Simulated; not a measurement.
# Au: structure types compared, part 3 of 4

Aim: relax 2 candidate structures of Au by the same steps and rank them by energy.

DFT PBEsol, scalar-relativistic, plane waves, PAW.

### Step 7. A loose first relaxation (candidate B)

Input file input.yaml:

```yaml
crystal:
  lattice:
    - [4.5440261992, 0.0, 0.0]
    - [-2.2720130996, 3.935242124, 0.0]
    - [0.0, 0.0, 5.0836650896]
  atoms:
    - { symbol: Au, position: [0.0, 0.0, 0.25] }
    - { symbol: Au, position: [0.0, 0.0, 0.75] }
    - { symbol: Au, position: [0.3333333333, 0.6666666667, 0.75] }
    - { symbol: Au, position: [0.6666666667, 0.3333333333, 0.25] }
basis:
  ecutwfc: 420
kpoints:
  mp_grid: { grid: [6, 6, 4] }
hamiltonian:
  xc: pbesol
scf:
  occupations: { method: gaussian, width: 0.1 }
  lower_state_search: "off"
output:
  forces: true
  stress: true
  eigenvalues: true
relax:
  adjacent_minimum: "off"
  f_tol: 0.04
  max_steps: 70
  cell: { stress_tol: 0.4 }
```

Standard output:

```text
Warning: RAYON_NUM_THREADS=1 ignored (pool sized by the plan → 1); use --threads N
Engine: dft, aarch64-unknown-linux-gnu
Pseudopotentials: kind: paw
Pseudopotential: Au, paw, valence charge 19, recommended cutoff 420 eV (normal), Au.paw
Functional definition: PBEsol
  exchange = pbesol_x
  correlation = pbesol_c
Crystal: 4 atoms, lattice volume = 90.905 Å³
Basis set: ecut = 420 eV, 1823 PW (Γ), exchange–correlation on 64×64×72 points (8 copies of the dense FFT grid, shifted against one another)
Bands: 46, of which v1, the nominal top of the filled ones, is band 38 counted from 1 (37 counted from 0)
Symmetry: 24 space group operations
Space group: P63/mmc (ITA 194), of the structure as read, at distance tolerance 4.5e-5 Å
k-points: 21 of 144
Non-local potential: Au, projectors of the file, l = 0: 3, l = 1: 2, l = 2: 2, l = 3: 1
PAW form: soft (Blöchl's): semilocal exchange-correlation on the pseudo side does not see the compensation charge
PAW frozen core: Au, regenerated for the run's functional, and the local potential with it (the file was generated under x = pbe(κ = 0.804, μ = 0.2195149727645171), c = pbe(β = 0.06672455060314922))
PAW one-centre angular grid: Au, 590 points (default); XC on 64 Gauss nodes
Initial density: superposition of atomic densities (neutral atoms: chi_scale 0, normalization atom), corrected by the library's trained network
Initial wavefunctions: pseudopotential atomic-orbital guess
Functional: x = pbesol(κ = 0.804, μ = 0.12345679012345678), c = pbesol(β = 0.046)
SCF iter   1: F=—  HF=-52025.574670 eV  |F-HF|=—  |Δ(HF+E_count)|=         —  Δρ=5.03e-3  dr2=2.08e-2  ethr=1.77e-3  ⟨swp⟩=6.0  Hψ=3450  notcnv=0  defer=8
preconditioner: auto → LDOS  [insulator: Δε(μ)=0.321 eV  Ē_g=9.036 eV  σ=0.100 eV  W_gap=0.91  n_scr=22 (ndim 8)  ℏωp=25.8 eV  f_vac=0.049  D(μ)=1.09/eV (n_scr^D=2)  ε∞_Penn≈9.2  β→1.0]
SCF iter   2: F=—  HF=-52025.579905 eV  |F-HF|=—  |Δ(HF+E_count)|=   5.23e-3  Δρ=5.21e-3  dr2=2.49e-2  ethr=2.74e-5  ⟨swp⟩=2.0  Hψ=1753  notcnv=0  defer=15
SCF iter   3: F=—  HF=-52025.572572 eV  |F-HF|=—  |Δ(HF+E_count)|=   7.33e-3  Δρ=8.81e-4  dr2=6.65e-4  ethr=2.74e-5  ⟨swp⟩=2.0  Hψ=1497  notcnv=0  defer=15
SCF iter   4: F=—  HF=-52025.572374 eV  |F-HF|=—  |Δ(HF+E_count)|=   1.97e-4  Δρ=9.44e-5  dr2=8.09e-6  ethr=8.75e-7  ⟨swp⟩=2.2  Hψ=1406  notcnv=0  defer=15
SCF iter   5: F=—  HF=-52025.572338 eV  |F-HF|=—  |Δ(HF+E_count)|=   3.64e-5  Δρ=3.21e-5  dr2=1.08e-6  ethr=1.06e-8  ⟨swp⟩=2.1  Hψ=1409  notcnv=0  defer=15
SCF iter   6: F=-52025.572338 eV  HF=-52025.572338 eV  |F-HF|=2.76e-8  |Δ(HF+E_count)|=   2.30e-7  Δρ=6.94e-6  dr2=3.88e-8  ethr=1.32e-10  ⟨swp⟩=7.6  Hψ=4864  notcnv=0
SCF 1 converged in 6 iterations: F = -52025.572338 eV  dr2 = 3.88e-8
relax step   1: F+E_penalty+E_count = -52025.57233750 eV  Δ(F+E_penalty+E_count) = +0.000e0 eV  max|allowed force component| = 2.220e-16 eV/Å  Δτ_max = 0.0000 Å  P = +0.748 GPa  Ω = 90.905 Å³  (6 SCF iters, dr2 threshold 1.00e-7 eV, accepted)
Crystal: 4 atoms, lattice volume = 92.326 Å³
Basis set: ecut = 420 eV, 1811 PW (Γ), exchange–correlation on 64×64×72 points (8 copies of the dense FFT grid, shifted against one another)
Initial density: handed on by an earlier stage of this run
Initial wavefunctions: those handed on with the density
iter 1 solved again at ethr=2.05e-6 eV; its pass at ethr=3.10e-3 eV (dr2=1.56e-3 eV) is discarded
SCF iter   1: F=—  HF=-52025.584153 eV  |F-HF|=—  |Δ(HF+E_count)|=         —  Δρ=1.33e-3  dr2=1.39e-3  ethr=2.05e-6  ⟨swp⟩=2.2  Hψ=4939  notcnv=0
preconditioner: auto → LDOS  [insulator: Δε(μ)=0.251 eV  Ē_g=8.973 eV  σ=0.100 eV  W_gap=0.86  n_scr=22 (ndim 8)  ℏωp=25.6 eV  f_vac=0.046  D(μ)=1.02/eV (n_scr^D=2)  ε∞_Penn≈9.2  β→1.0]
SCF iter   2: F=—  HF=-52025.584199 eV  |F-HF|=—  |Δ(HF+E_count)|=   4.52e-5  Δρ=1.01e-3  dr2=9.89e-4  ethr=1.83e-6  ⟨swp⟩=2.0  Hψ=1553  notcnv=0
SCF iter   3: F=—  HF=-52025.583938 eV  |F-HF|=—  |Δ(HF+E_count)|=   2.61e-4  Δρ=2.65e-4  dr2=7.25e-5  ethr=1.30e-6  ⟨swp⟩=2.0  Hψ=1556  notcnv=0
SCF iter   4: F=—  HF=-52025.583882 eV  |F-HF|=—  |Δ(HF+E_count)|=   5.54e-5  Δρ=4.60e-5  dr2=2.03e-6  ethr=9.54e-8  ⟨swp⟩=2.1  Hψ=1380  notcnv=0
SCF iter   5: F=-52025.583882 eV  HF=-52025.583882 eV  |F-HF|=1.55e-7  |Δ(HF+E_count)|=   3.16e-7  Δρ=1.35e-5  dr2=1.78e-7  ethr=5.26e-10  ⟨swp⟩=6.2  Hψ=3888  notcnv=0
SCF 2 converged in 5 iterations: F = -52025.583882 eV  dr2 = 1.78e-7
relax step   2: F+E_penalty+E_count = -52025.58388165 eV  Δ(F+E_penalty+E_count) = -1.154e-2 eV  max|allowed force component| = 1.480e-16 eV/Å  Δτ_max = 0.0000 Å  P = -0.495 GPa  Ω = 92.326 Å³  energy of the carried Pulay correction = -3.079e-4 eV  (5 SCF iters, dr2 threshold 4.00e-7 eV, accepted)
Crystal: 4 atoms, lattice volume = 91.788 Å³
iter 1 solved again at ethr=3.08e-7 eV; its pass at ethr=3.10e-3 eV (dr2=2.34e-4 eV) is discarded
SCF iter   1: F=—  HF=-52025.589568 eV  |F-HF|=—  |Δ(HF+E_count)|=         —  Δρ=4.58e-4  dr2=1.70e-4  ethr=3.08e-7  ⟨swp⟩=2.6  Hψ=4797  notcnv=0
preconditioner: auto → LDOS  [insulator: Δε(μ)=0.280 eV  Ē_g=9.001 eV  σ=0.100 eV  W_gap=0.87  n_scr=22 (ndim 8)  ℏωp=25.7 eV  f_vac=0.045  D(μ)=1.00/eV (n_scr^D=2)  ε∞_Penn≈9.2  β→1.0]
SCF iter   2: F=—  HF=-52025.589567 eV  |F-HF|=—  |Δ(HF+E_count)|=   1.32e-6  Δρ=3.78e-4  dr2=1.36e-4  ethr=2.23e-7  ⟨swp⟩=2.3  Hψ=1538  notcnv=0
SCF iter   3: F=—  HF=-52025.589529 eV  |F-HF|=—  |Δ(HF+E_count)|=   3.81e-5  Δρ=8.74e-5  dr2=7.66e-6  ethr=1.79e-7  ⟨swp⟩=2.0  Hψ=1552  notcnv=0
SCF iter   4: F=-52025.589527 eV  HF=-52025.589527 eV  |F-HF|=1.06e-7  |Δ(HF+E_count)|=   1.94e-6  Δρ=1.37e-5  dr2=1.59e-7  ethr=5.26e-10  ⟨swp⟩=4.5  Hψ=4038  notcnv=0
SCF 3 converged in 4 iterations: F = -52025.589527 eV  dr2 = 1.59e-7
relax step   3: F+E_penalty+E_count = -52025.58952671 eV  Δ(F+E_penalty+E_count) = -5.645e-3 eV  max|allowed force component| = 3.400e-16 eV/Å  Δτ_max = 0.0000 Å  P = -0.068 GPa  Ω = 91.788 Å³  energy of the carried Pulay correction = -1.909e-4 eV  (4 SCF iters, dr2 threshold 4.00e-7 eV, accepted)
Initial wavefunctions: pseudopotential atomic-orbital guess (no wavefunctions were taken with the density)
iter 1 solved again at ethr=1.76e-7 eV; its pass at ethr=3.10e-3 eV (dr2=1.34e-4 eV) is discarded
SCF iter   1: F=—  HF=-52025.589613 eV  |F-HF|=—  |Δ(HF+E_count)|=         —  Δρ=1.49e-4  dr2=7.08e-7  ethr=1.76e-7  ⟨swp⟩=3.0  Hψ=5754  notcnv=0
preconditioner: auto → LDOS  [insulator: Δε(μ)=0.281 eV  Ē_g=9.003 eV  σ=0.100 eV  W_gap=0.87  n_scr=22 (ndim 8)  ℏωp=25.7 eV  f_vac=0.045  D(μ)=1.00/eV (n_scr^D=2)  ε∞_Penn≈9.2  β→1.0]
SCF iter   2: F=—  HF=-52025.589684 eV  |F-HF|=—  |Δ(HF+E_count)|=   7.13e-5  Δρ=1.69e-5  dr2=2.42e-7  ethr=9.32e-10  ⟨swp⟩=2.0  Hψ=1725  notcnv=0
SCF iter   3: F=—  HF=-52025.589684 eV  |F-HF|=—  |Δ(HF+E_count)|=   9.93e-8  Δρ=1.07e-5  dr2=9.93e-8  ethr=3.18e-10  ⟨swp⟩=2.0  Hψ=1724  notcnv=0
SCF iter   4: F=—  HF=-52025.589684 eV  |F-HF|=—  |Δ(HF+E_count)|=   2.47e-8  Δρ=4.28e-6  dr2=1.61e-8  ethr=1.31e-10  ⟨swp⟩=2.8  Hψ=1433  notcnv=0
SCF iter   5: F=-52025.589684 eV  HF=-52025.589684 eV  |F-HF|=3.42e-10  |Δ(HF+E_count)|=   2.73e-9  Δρ=9.31e-7  dr2=7.21e-10  ethr=3.37e-12  ⟨swp⟩=3.2  Hψ=3552  notcnv=0
SCF 4 converged in 5 iterations: F = -52025.589684 eV  dr2 = 7.21e-10
relax step   4: F+E_penalty+E_count = -52025.58968427 eV  Δ(F+E_penalty+E_count) = -1.576e-4 eV  max|allowed force component| = 2.729e-16 eV/Å  Δτ_max = 0.0000 Å  P = -0.070 GPa  Ω = 91.788 Å³  stress off target by 1.67e-1 GPa  SCF on the basis re-selected at this cell (its energy is not comparable with the rows above)  (5 SCF iters)
basis re-selected at this cell: Δ(F+E_penalty+E_count) = -1.576e-4 eV, ΔP = -0.002 GPa vs the last step (what re-selecting the basis moved, of the pressure what is left beyond the Pulay correction that the steps carried, after the strain that the cell walked since its last selection, with what the two solves' SCF thresholds leave and, on support functions, any second-order correction that the steps lacked; it is no measure of the basis error at this ecutwfc). This SCF's stress stands 1.67e-1 GPa from its target on what of the cell is left free (relax.cell.stress_tol is 4.00e-1 GPa) and its largest allowed force component is 2.73e-16 eV/Å (relax.f_tol is 4.00e-2 eV/Å): within both
SCF converged after 5 iterations
Free energy (F): -52025.589684 eV
Harris-Foulkes:  -52025.589684 eV  (|F-HF|=3.42e-10)
Internal energy: -52025.584709 eV  (E = F + TS)
E sigma→0 (E₀):  -52025.587197 eV
Entropy (-TS):   -0.004975 eV (-1.244 meV/atom)
Fermi energy:    13.392974 eV
--- Per-component energies (eV) ---
  E_band       = -1322.355758
  E_kinetic    = 2419.275274
  E_local      = -9422.152798  (includes V_loc(G=0)·N_el)
  E_nonlocal   = 310.701168
  E_hartree    = 3960.584529
  E_xc         = -902.663111
  E_vxc        = -1093.390902  (∫ρ·V_xc dr)
  E_paw        = -38264.426951  (= ΣΔE_a)
  E_vpaw       = -1457.966250  (= ΣTr[D̂ρ^β])
  E_aug_tail   = 0.005617  (compensation charges beyond the density's cutoff)
  E_ewald      = -10128.146354
  E_core_change = 1.237916  (= ΣΔE_core)
  E_smearing   = -0.004975  (= −TS)
  E_closure    = 0.000000  (closes the sum)
  Σ components = -52025.589684   (vs F -52025.589684, Δ=0.00e0)
--- Forces (eV/Å), atoms counted from 1 ---
  atom   1  Au    -0.00000000     0.00000000    -0.00000000
  atom   2  Au     0.00000000    -0.00000000     0.00000000
  atom   3  Au     0.00000000     0.00000000    -0.00000000
  atom   4  Au     0.00000000    -0.00000000     0.00000000
  max |Σ_I F_I| component: 3.24e-17 eV/Å
--- Stress (GPa, compression-positive) ---
       -0.021631       0.000000       0.000000
       -0.000000      -0.021631       0.000000
        0.000000       0.000000      -0.166803
  P = ⅓ Tr σ = -0.0700 GPa (-0.700 kbar)
--- Band table (eV; the first three rows and the last of 21) ---
  k-point 0: bands = ["-91.7468", "-91.7259", "-91.1164", "-91.1163", "-43.3716", "-43.1696", "-43.1696", "-43.1332", "-43.1332", "-42.9740", "-42.5856", "-42.5856", "-42.5837", "-42.5837", "-42.3798", "-42.3737", "5.7733", "7.2176", "8.0318", "8.2303", "8.2303", "9.1880", "9.1880", "9.4688", "9.4688", "10.0214", "10.0214", "10.0467", "10.0467", "10.1703", "10.1703", "10.7575", "11.3590", "11.3590", "11.5681", "11.5681", "11.9563", "13.6598", "15.4727", "18.8871", "18.8871", "19.3186", "20.7193", "20.7193", "20.8631", "22.8407"]
  k-point 1: bands = ["-91.7437", "-91.7289", "-91.1164", "-91.1163", "-43.3143", "-43.1643", "-43.1643", "-43.1385", "-43.1385", "-43.0333", "-42.5854", "-42.5854", "-42.5840", "-42.5840", "-42.3789", "-42.3746", "6.2510", "7.6369", "7.8448", "8.4619", "8.4619", "9.2458", "9.2458", "9.3943", "9.3943", "9.6531", "9.6531", "10.0879", "10.0879", "10.4598", "10.4598", "10.8098", "11.2499", "11.2632", "11.2632", "11.3095", "11.3095", "11.8614", "17.7129", "19.4279", "19.4279", "19.4800", "20.7830", "20.7830", "20.9706", "21.7659"]
  k-point 2: bands = ["-91.7363", "-91.7363", "-91.1163", "-91.1163", "-43.1748", "-43.1748", "-43.1514", "-43.1514", "-43.1514", "-43.1514", "-42.5847", "-42.5847", "-42.5847", "-42.5847", "-42.3768", "-42.3768", "7.1995", "7.1995", "8.9970", "8.9970", "8.9970", "8.9970", "9.0735", "9.0735", "9.3942", "9.3942", "9.3942", "9.3942", "10.3003", "10.3003", "10.3003", "10.3003", "11.0650", "11.0650", "11.1655", "11.1655", "11.1655", "11.1655", "20.0254", "20.0254", "20.3013", "20.3013", "20.4271", "20.4271", "20.4271", "20.4271"]
  k-point 20: bands = ["-91.7361", "-91.7361", "-91.1166", "-91.1166", "-43.1741", "-43.1741", "-43.1621", "-43.1621", "-43.1256", "-43.1256", "-42.6116", "-42.6116", "-42.5735", "-42.5735", "-42.3775", "-42.3775", "8.0434", "8.0434", "8.2798", "8.2798", "8.6406", "8.6406", "9.0031", "9.0031", "9.1116", "9.1116", "9.4694", "9.4694", "10.5551", "10.5551", "11.0408", "11.0408", "11.4434", "11.4434", "12.4871", "12.4871", "12.7939", "12.7939", "13.1651", "13.1651", "14.6079", "14.6079", "23.5903", "23.5903", "24.9370", "24.9370"]
--- Relaxed structure (3 steps of the walk, 3 accepted, 1 SCFs on fresh bases) ---
  F+E_penalty+E_count = -52025.58968427 eV   max|allowed force component| = 2.729e-16 eV/Å   (the final SCF, on the basis selected at the relaxed cell)
  cell:  # Å, volume = 91.7881 Å³
    - [4.529040039995268, 3.2438965043255556e-34, -1.1020198408292564e-18]
    - [-2.264520019997634, 3.922263729392792, 5.510099204146287e-19]
    - [-1.232893374125938e-18, 5.8066156101491405e-34, 5.167060470913348]
  atoms:
    - { symbol: Au, position: [1.7574110742533527e-33, 2.6672610899688178e-33, 0.24999999999999997] }
    - { symbol: Au, position: [-1.4685215825952673e-33, -2.683574613454865e-33, 0.7499999999999999] }
    - { symbol: Au, position: [0.33333333333333326, 0.6666666666666666, 0.7499999999999999] }
    - { symbol: Au, position: [0.6666666666666667, 0.33333333333333326, 0.24999999999999997] }
```

Run time: 16 s. Hardware: 1 thread of an Arm CPU, shared host; peak memory 0.36 GiB.

The steps of the relaxation:

```
step  energy from step 1 (eV/cell)  largest force component (eV/Å)  pressure (GPa)  volume (Å³)
   1                        0.0000                          0.0000            0.75        90.91
   2                       -0.0115                          0.0000           -0.49        92.33
   3                       -0.0172                          0.0000           -0.07        91.79
   4                       -0.0173                          0.0000           -0.07        91.79
```

Step 1 is the start. Step 4 repeats the geometry before it on a plane-wave basis chosen anew for that cell, so its energy need not be comparable with the rows above.

|  | before | after | change |
| --- | --- | --- | --- |
| a (Å) | 4.544 | 4.529 | -0.3 % |
| b (Å) | 4.544 | 4.529 | -0.3 % |
| c (Å) | 5.084 | 5.167 | +1.6 % |
| volume (Å³/atom) | 22.73 | 22.95 | +1.0 % |
| shortest distance (Å) | 2.542 | 2.584 | +1.6 % |
| space group (0.01 Å) | P6_3/mmc | P6_3/mmc | same |

Forces and stress were held to the start's 24 operations: a distortion of lower symmetry was not tested.

[end of part 3 of 4]
